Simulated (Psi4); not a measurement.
**CH4ClGe (SMILES [CH3][GeH][Cl]): UB2PLYP/cc-pVTZ (density fitting with def2-universal-jkfit, density fitting for correlation, sweep point 2)**

Aim: the energy change on altering one bond length of CH4ClGe at UB2PLYP/cc-pVTZ (density fitting with def2-universal-jkfit, density fitting for correlation, sweep point 2), from 2 runs. 

The results are computed with Psi4 1.11.

### Step 1. Starting point

CH4ClGe has 7 atoms, charge 0, and is taken as a doublet. As SMILES, `[CH3][GeH][Cl]`. Geometry: relaxed at PBE0-D4/def2-TZVP.

Bond lengths: C1–Ge2 1.957 Å, Ge2–Cl3 2.169 Å, C1–H4 1.092 Å, C1–H5 1.089 Å, C1–H6 1.091 Å, Ge2–H7 1.553 Å. Angles: C1–Ge2–Cl3 107.0°, C1–Ge2–H7 112.6°, Cl3–Ge2–H7 105.6°, Ge2–C1–H4 108.6°, Ge2–C1–H5 110.0°, Ge2–C1–H6 109.8°, H4–C1–H5 109.4°, H4–C1–H6 109.5°, H5–C1–H6 109.6°.

### Step 2. A single-point energy at UB2PLYP/cc-pVTZ (density fitting with def2-universal-jkfit, density fitting for correlation, sweep point 2)

Input file job.dat:

```
memory 1600 mb

molecule mol {
  0 2
  C     -0.733100     0.438400    -0.261900
  Ge     0.705400    -0.885500    -0.183100
  Cl     1.017000    -1.361700     1.909500
  H     -0.433400     1.314500     0.317300
  H     -1.646200     0.021400     0.160800
  H     -0.909900     0.729400    -1.298200
  H      2.061400    -0.324500    -0.690100
  units angstrom
  symmetry c1
}

set {
  reference            uks
  puream               true
  scf_type             df
  dft_radial_points    99
  dft_spherical_points 590
  num_frozen_docc      15
  maxiter              100
  df_basis_scf         def2-universal-jkfit
}

energy_value, wavefunction = energy('b2plyp/cc-pVTZ', return_wfn=True)
print_variables()
```

Run with:

```console
$ psi4 job.dat job.out -n 1
```

job.out:

```text
[...]
  Running in c1 symmetry.
[...]
  Nuclear repulsion =  253.359726229940179
[...]
  Multiplicity = 2
[...]
  Nalpha       = 30
  Nbeta        = 29
[...]
    Number of basis functions: 163
[...]
   @DF-UKS iter   1: -2575.82898377721949   -2.66831e+00   1.29565e-02 ADIIS/DIIS
[...]
   @DF-UKS iter  10: -2577.06214501228396   -3.93529e-08   4.05926e-07 DIIS
[...]
   @S^2 Observed:                7.529867550E-01
[...]
    Orbital Energies [Eh]
    ---------------------
    Alpha Occupied:
       1A   -401.488112     2A   -102.909815     3A    -50.788779
       4A    -45.129559     5A    -45.128141     6A    -45.126874
       7A    -10.626664     8A     -9.899249     9A     -7.538304
      10A     -7.534793    11A     -7.533859    12A     -6.644497
      13A     -4.736281    14A     -4.733071    15A     -4.729136
      16A     -1.414625    17A     -1.412914    18A     -1.409766
      19A     -1.409018    20A     -1.407302    21A     -0.921460
      22A     -0.821121    23A     -0.600524    24A     -0.495653
      25A     -0.494590    26A     -0.424133    27A     -0.413037
      28A     -0.387763    29A     -0.359326    30A     -0.266192
    Alpha Virtual:
[...]
  @DF-UKS Final Energy: -2577.06214501228396
   => Energetics <=
    Nuclear Repulsion Energy =            253.3597262299401791
    One-Electron Energy =               -4089.1834023830724618
    Two-Electron Energy =                1313.1443479223153190
    DFT Exchange-Correlation Energy =     -54.3828167814667083
    Empirical Dispersion Energy =           0.0000000000000000
    VV10 Nonlocal Energy =                  0.0000000000000000
    Total Energy =                      -2577.0621450122839633
  UHF NO Occupations:
  HONO-2 :   28  A 1.9997568
  HONO-1 :   29  A 1.9991164
[...]
 Multipole Moments:
 ------------------------------------------------------------------------------------
     Multipole            Electronic (a.u.)      Nuclear  (a.u.)        Total (a.u.)
 ------------------------------------------------------------------------------------
 L = 1.  Multiply by 2.5417464519 to convert [e a0] to [Debye]
 Dipole X            :          3.9432208           -4.3315621           -0.3883413
 Dipole Y            :         -5.1998890            5.6270475            0.4271585
 Dipole Z            :         -1.8920233            1.0954611           -0.7965622
 Magnitude           :                                                    0.9837605
[...]
```

Run time: 66 s. Hardware: 1 thread of Intel Xeon Platinum 8259CL at 2.50GHz (Skylake/Cascade Lake), shared host; peak memory 1.5 GiB.

### Step 3. The distorted shape at the same level

Input file input.dat:

```
memory 1600 MB

molecule {
  0 2
  C     -0.982382     0.819363    -1.935995
  Ge     0.456118    -0.504537    -1.857195
  Cl     1.017000    -1.361700     1.909500
  H     -0.682682     1.695463    -1.356795
  H     -1.895482     0.402363    -1.513295
  H     -1.159182     1.110363    -2.972295
  H      1.812118     0.056463    -2.364195
  units angstrom
  symmetry c1
}

set {
  basis                cc-pVTZ
  reference            uks
  puream               true
  scf_type             df
  dft_radial_points    99
  dft_spherical_points 590
  num_frozen_docc      15
  maxiter              100
  df_basis_scf         def2-universal-jkfit
}

e_tot, wfn = energy('b2plyp', return_wfn=True)
```

Run with:

```console
$ psi4 -i input.dat -o output.dat -n 1
```

output.dat:

```text
[...]
  Running in c1 symmetry.
[...]
  Nuclear repulsion =  186.144078100907876
[...]
  Multiplicity = 2
[...]
  Nalpha       = 30
  Nbeta        = 29
[...]
    Number of basis functions: 163
[...]
   @DF-UKS iter   1: -2575.84905305928714   -3.16192e+00   1.23768e-02 DIIS/ADIIS
[...]
   @DF-UKS iter  24: -2576.95389108500285   -1.68216e-07   2.37544e-07 DIIS
[...]
   @S^2 Observed:                9.447901850E-01
[...]
    Orbital Energies [Eh]
    ---------------------
    Alpha Occupied:
       1A   -401.496800     2A   -102.920685     3A    -50.798017
       4A    -45.139044     5A    -45.136262     6A    -45.135795
       7A    -10.634130     8A     -9.907116     9A     -7.558044
      10A     -7.539068    11A     -7.539048    12A     -6.651085
      13A     -4.745233    14A     -4.735711    15A     -4.734949
      16A     -1.422770    17A     -1.418773    18A     -1.418411
      19A     -1.411990    20A     -1.409504    21A     -0.906679
      22A     -0.831973    23A     -0.591184    24A     -0.503153
      25A     -0.500914    26A     -0.415650    27A     -0.405733
      28A     -0.364993    29A     -0.364731    30A     -0.287805
    Alpha Virtual:
[...]
  @DF-UKS Final Energy: -2576.95389108500285
   => Energetics <=
    Nuclear Repulsion Energy =            186.1440781009078762
    One-Electron Energy =               -3954.5027268493213342
    Two-Electron Energy =                1245.7326879815675511
    DFT Exchange-Correlation Energy =     -54.3279303181566178
    Empirical Dispersion Energy =           0.0000000000000000
    VV10 Nonlocal Energy =                  0.0000000000000000
    Total Energy =                      -2576.9538910850028515
  UHF NO Occupations:
  HONO-2 :   28  A 1.9986372
  HONO-1 :   29  A 1.8998817
[...]
 Multipole Moments:
 ------------------------------------------------------------------------------------
     Multipole            Electronic (a.u.)      Nuclear  (a.u.)        Total (a.u.)
 ------------------------------------------------------------------------------------
 L = 1.  Multiply by 2.5417464519 to convert [e a0] to [Debye]
 Dipole X            :          3.5890907           -4.1034172           -0.5143265
 Dipole Y            :         -4.5041290            5.2783870            0.7742580
 Dipole Z            :         -4.1741170            2.6276065           -1.5465105
 Magnitude           :                                                    1.8043564
[...]
```

Wall time 1.9 min (1 thread of Intel Xeon Platinum 8259CL at 2.50GHz (Skylake/Cascade Lake), shared host); peak memory 1.4 GiB.

### Step 4. Summary of results

At UB2PLYP/cc-pVTZ (density fitting with def2-universal-jkfit, density fitting for correlation, sweep point 2), 15 core orbitals frozen:

```
                                                                 quantity           value
                                                first shape: total energy  -2577.24190 Eh
    first shape: HOMO energy (SCF part's orbitals) (highest over α and β)        -7.24 eV
     first shape: LUMO energy (SCF part's orbitals) (lowest over α and β)        -1.73 eV
                                                        first shape: ⟨S²⟩           0.753
                                            distorted shape: total energy  -2577.12694 Eh
distorted shape: HOMO energy (SCF part's orbitals) (highest over α and β)        -7.16 eV
 distorted shape: LUMO energy (SCF part's orbitals) (lowest over α and β)        -3.83 eV
                                                    distorted shape: ⟨S²⟩           0.945
      energy change with the Ge2–Cl3 bond stretched from 2.169 to 3.903 Å        3.128 eV
```

What this shows: With the Ge2–Cl3 bond stretched from 2.169 to 3.903 Å the energy rises by 3.13 eV (302 kJ/mol). The first shape isn't relaxed at this level, so the change isn't measured from a minimum. ⟨S²⟩ (distorted shape) is 0.94 where a pure doublet has 0.75: the reference is spin-contaminated.
